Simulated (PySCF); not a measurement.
# C₆H₄O₂: reorganisation energies

What do calculations give for the reorganisation energies of C₆H₄O₂ (`O=C1C=CC(=O)C=C1`)?

Programs: PySCF 2.14.0, with routines of our own; each step states its level. All values are computed. Atoms count from 0.

### Step 1. The system as given

12 atoms, charge 0, multiplicity 1; geometry from: GFN2-xTB.

### Step 2. Optimising the geometry at HF/def2-SVP

Job settings and geometry (Å):

```
{"job": {"xc": "HF", "basis": "def2-SVP", "grid": 1, "kind": "geom"}, "charge": 0, "multiplicity": 1}
O     -0.772482    -2.553600     0.048837
C     -0.421193    -1.391464     0.026319
C      1.002593    -1.000571     0.010245
C      1.389263     0.276505    -0.016335
C      0.421251     1.391384    -0.031762
O      0.772821     2.553385    -0.056297
C     -1.002444     1.000475    -0.014533
C     -1.389283    -0.276506     0.012822
H      1.714062    -1.814853     0.021180
H      2.432890     0.559430    -0.027872
H     -1.713514     1.814969    -0.025108
H     -2.432765    -0.559840     0.026476
```

Run with:

```bash
$ OMP_NUM_THREADS=1 python excited_run.py task.json out
```

The driver reads the jobs from task.json and runs them one after another.

The program printed:

```text
step   0  E = -378.93909454  max force = 0.044457
step   1  E = -378.93940952  max force = 0.020653
step   2  E = -378.94096992  max force = 0.010773
step   3  E = -378.94152776  max force = 0.009641
step   4  E = -378.94213115  max force = 0.006122
step   5  E = -378.94238798  max force = 0.000821
step   6  E = -378.94241666  max force = 0.001293
step   7  E = -378.94241419  max force = 0.001985
step   8  E = -378.94243811  max force = 0.000267
step   9  E = -378.94243743  max force = 0.000506
step  10  E = -378.94243835  max force = 0.000093
optimisation converged
```

Wall time 40 s (1 thread of Intel Xeon Platinum 8375C at 2.90GHz, shared host); peak memory 0.55 GiB.

Along the way:

```
step  energy from step 0 (eV)  largest force component (eV/Å)
   0                   0.0000                          2.2861
   1                  -0.0086                          1.0620
   2                  -0.0510                          0.5540
   3                  -0.0662                          0.4958
   4                  -0.0826                          0.3148
   5                  -0.0896                          0.0422
   6                  -0.0904                          0.0665
   7                  -0.0903                          0.1021
   8                  -0.0910                          0.0137
   9                  -0.0910                          0.0260
  10                  -0.0910                          0.0048
```

Close pairs (by a distance rule), those that changed most:

```
 bond  before (Å)  after (Å)  change (Å)
O0–C1       1.214      1.189      -0.026
C4–O5       1.214      1.189      -0.026
C4–C6       1.476      1.491      +0.015
C1–C2       1.477      1.491      +0.015
C3–C4       1.477      1.491      +0.015
C1–C7       1.477      1.491      +0.015
C2–C3       1.335      1.327      -0.008
C6–C7       1.335      1.327      -0.008
```

The end geometry stands in the next job.

```
                         at the end point                value
  point group (found at 0.08 Å tolerance)                  D2h
rotational constants (GHz, main isotopes)  5.223, 1.691, 1.277
                        dipole moment (D)                 0.00
```

### Step 3. Relaxation after adding or removing an electron (C₆H₄O₂+ (doublet)): UKS HF/def2-SVP

Job settings and geometry (Å):

```
{"job": {"kind": "ionopt", "ions": [1], "xc": "HF", "basis": "def2-SVP", "grid": 1}, "charge": 1, "multiplicity": 2}
O     -0.715555    -2.358254     0.921110
C     -0.392265    -1.293279     0.503943
C      1.036025    -0.963930     0.229533
C      1.396661     0.224999    -0.235443
C      0.392377     1.293092    -0.508182
O      0.715664     2.358054    -0.925406
C     -1.035955     0.963903    -0.233746
C     -1.396432    -0.225080     0.231222
H      1.750112    -1.750736     0.433052
H      2.427411     0.481947    -0.440221
H     -1.750053     1.750704    -0.437235
H     -2.427176    -0.482041     0.436019
```

With the program's defaults for keys left out, this is: UKS HF/def2-SVP geometry optimisation of the ion from the geometry of its parent, gas phase.

The program printed:

```text
step       E/Eh        max force   <S^2>
  0    -378.56482425   0.071938   0.8986
  1    -378.57013362   0.042373   0.8667
  2    -378.57046842   0.038367   0.8745
  3    -378.57354817   0.009164   0.8915
  4    -378.57360839   0.005217   0.8859
  5    -378.57366949   0.005785   0.8845
  6    -378.57373397   0.003378   0.8873
  7    -378.57377942   0.000955   0.8870
  8    -378.57385336   0.002897   0.8841
  9    -378.57403002   0.008454   0.8722
 10    -378.57413691   0.003909   0.8724
 11    -378.57417278   0.000572   0.8710
 12    -378.57417442   0.000784   0.8715
 13    -378.57417703   0.000103   0.8717
optimisation converged
```

It took 1.9 min on 1 thread of Intel Xeon Platinum 8375C at 2.90GHz, shared host; peak memory 0.53 GiB.

In short:

```
             quantity    value
geometry moved (RMSD)  0.136 Å
                 ⟨S²⟩    0.872
```

Bonds of the start that changed most:

```
 bond  start (Å)  end (Å)
C6–C7      1.327    1.371
C2–C3      1.327    1.371
O0–C1      1.189    1.180
C4–O5      1.189    1.180
C1–C2      1.491    1.488
C3–C4      1.491    1.488
```

Mulliken spin populations:

```
atom  value (e)
  O0      -0.24
  C1       0.12
  C2       0.33
  C3       0.33
  C4       0.12
  O5      -0.24
  C6       0.33
  C7       0.33
  H8      -0.02
  H9      -0.02
 H10      -0.02
 H11      -0.02
```

### Step 4. Relaxation after adding or removing an electron (C₆H₄O₂− (doublet)): UKS HF/def2-SVP

The job, as its differences from that of step 3:

```diff
@@ -1,2 +1,2 @@
-{"job": {"kind": "ionopt", "ions": [1], "xc": "HF", "basis": "def2-SVP", "grid": 1}, "charge": 1, "multiplicity": 2}
+{"job": {"kind": "ionopt", "ions": [-1], "xc": "HF", "basis": "def2-SVP", "grid": 1}, "charge": -1, "multiplicity": 2}
 O     -0.715555    -2.358254     0.921110
```

With the program's defaults for keys left out, this is: UKS HF/def2-SVP geometry optimisation of the ion from the geometry of its parent, gas phase.

The program printed:

```text
step       E/Eh        max force   <S^2>
  0    -378.95893368   0.100019   0.8281
  1    -378.97497914   0.012412   0.8579
  2    -378.97456619   0.011041   0.8554
  3    -378.97555483   0.004100   0.8539
  4    -378.97560506   0.003091   0.8531
  5    -378.97563290   0.001572   0.8524
  6    -378.97564612   0.001327   0.8524
  7    -378.97564512   0.001136   0.8525
  8    -378.97565079   0.000267   0.8525
optimisation converged
```

Run time: 56 s. Hardware: 1 thread of Intel Xeon Platinum 8375C at 2.90GHz, shared host; peak memory 0.62 GiB.

From this job:

```
             quantity    value
geometry moved (RMSD)  0.050 Å
                 ⟨S²⟩    0.853
```

Bonds of the start that changed most:

```
 bond  start (Å)  end (Å)
C4–O5      1.189    1.240
O0–C1      1.189    1.240
C1–C2      1.491    1.447
C7–C1      1.491    1.447
C3–C4      1.491    1.447
C4–C6      1.491    1.447
```

### Step 5. Reorganisation energies: UKS HF/def2-SVP

The job, as its differences from that of step 4:

```diff
@@ -1,2 +1,2 @@
-{"job": {"kind": "ionopt", "ions": [-1], "xc": "HF", "basis": "def2-SVP", "grid": 1}, "charge": -1, "multiplicity": 2}
+{"job": {"kind": "reorg", "ions": [1, -1], "xc": "HF", "basis": "def2-SVP", "grid": 1}, "charge": 0, "multiplicity": 1}
 O     -0.715555    -2.358254     0.921110
```

With the program's defaults for keys left out, this is: UKS HF/def2-SVP four-point reorganisation energy, gas phase.

The program printed:

```text
final grid: 51328 points
cycle   1  E = -378.6587457445  dE =  2.385e+00  |g| = 1.063e+00  |ddm| = 4.081e+00
cycle   2  E = -378.7807014108  dE = -1.220e-01  |g| = 9.148e-01  |ddm| = 2.121e+00
cycle   3  E = -378.9381483715  dE = -1.574e-01  |g| = 8.987e-02  |ddm| = 1.183e+00
cycle   4  E = -378.9420189185  dE = -3.871e-03  |g| = 2.617e-02  |ddm| = 2.314e-01
cycle   5  E = -378.9423551402  dE = -3.362e-04  |g| = 1.087e-02  |ddm| = 8.738e-02
cycle   6  E = -378.9424267644  dE = -7.162e-05  |g| = 4.495e-03  |ddm| = 4.317e-02
cycle   7  E = -378.9424376528  dE = -1.089e-05  |g| = 1.128e-03  |ddm| = 1.759e-02
cycle   8  E = -378.9424383261  dE = -6.733e-07  |g| = 2.208e-04  |ddm| = 3.368e-03
cycle   9  E = -378.9424383518  dE = -2.564e-08  |g| = 5.493e-05  |ddm| = 5.196e-04
cycle  10  E = -378.9424383536  dE = -1.764e-09  |g| = 1.178e-05  |ddm| = 1.574e-04
cycle  11  E = -378.9424383536  dE = -7.924e-11  |g| = 2.192e-06  |ddm| = 3.947e-05
converged SCF energy = -378.9424383536

hole transfer: vertical 10.2058 eV, relaxation of the ion converged
  adiabatic 10.0209 eV, lambda(ion) 0.1849, lambda(parent) 0.3142, total 0.4991 eV

electron transfer: vertical 0.4621 eV, relaxation of the ion converged
  adiabatic 0.9038 eV, lambda(ion) 0.4417, lambda(parent) 0.4671, total 0.9088 eV
```

Wall time 2.7 s (1 thread of Intel Xeon Platinum 8375C at 2.90GHz, shared host); peak memory 0.56 GiB.

### Step 6. What came out

| quantity | value |
| --- | --- |
| point group | D2h |
| rotational constants (main isotopes) | 5.22, 1.69, 1.28 GHz |
| geometry moved (RMSD) (step 3, UKS HF/def2-SVP) | 0.136 Å |
| geometry moved (RMSD) (step 4, UKS HF/def2-SVP) | 0.050 Å |
| hole reorganisation energy (step 5, UKS HF/def2-SVP) | 0.4991 eV |
| electron reorganisation energy (step 5, UKS HF/def2-SVP) | 0.9088 eV |

What this shows: Over 10 steps the energy fell by 0.091 eV; of the close pairs, O0–C1 changed most, 1.214 to 1.189 Å. In steps 3, 4 the state is spin-contaminated. In step 3 (relaxation after adding or removing an electron), among the bonds C6–C7 changes most, from 1.327 to 1.371 Å. The atoms move far more than that, so angles or torsions carry the main change. In step 4 (relaxation after adding or removing an electron), among the bonds C4–O5 changes most, from 1.189 to 1.240 Å. In step 5 the cation is spin-contaminated. In step 5 the anion is spin-contaminated.
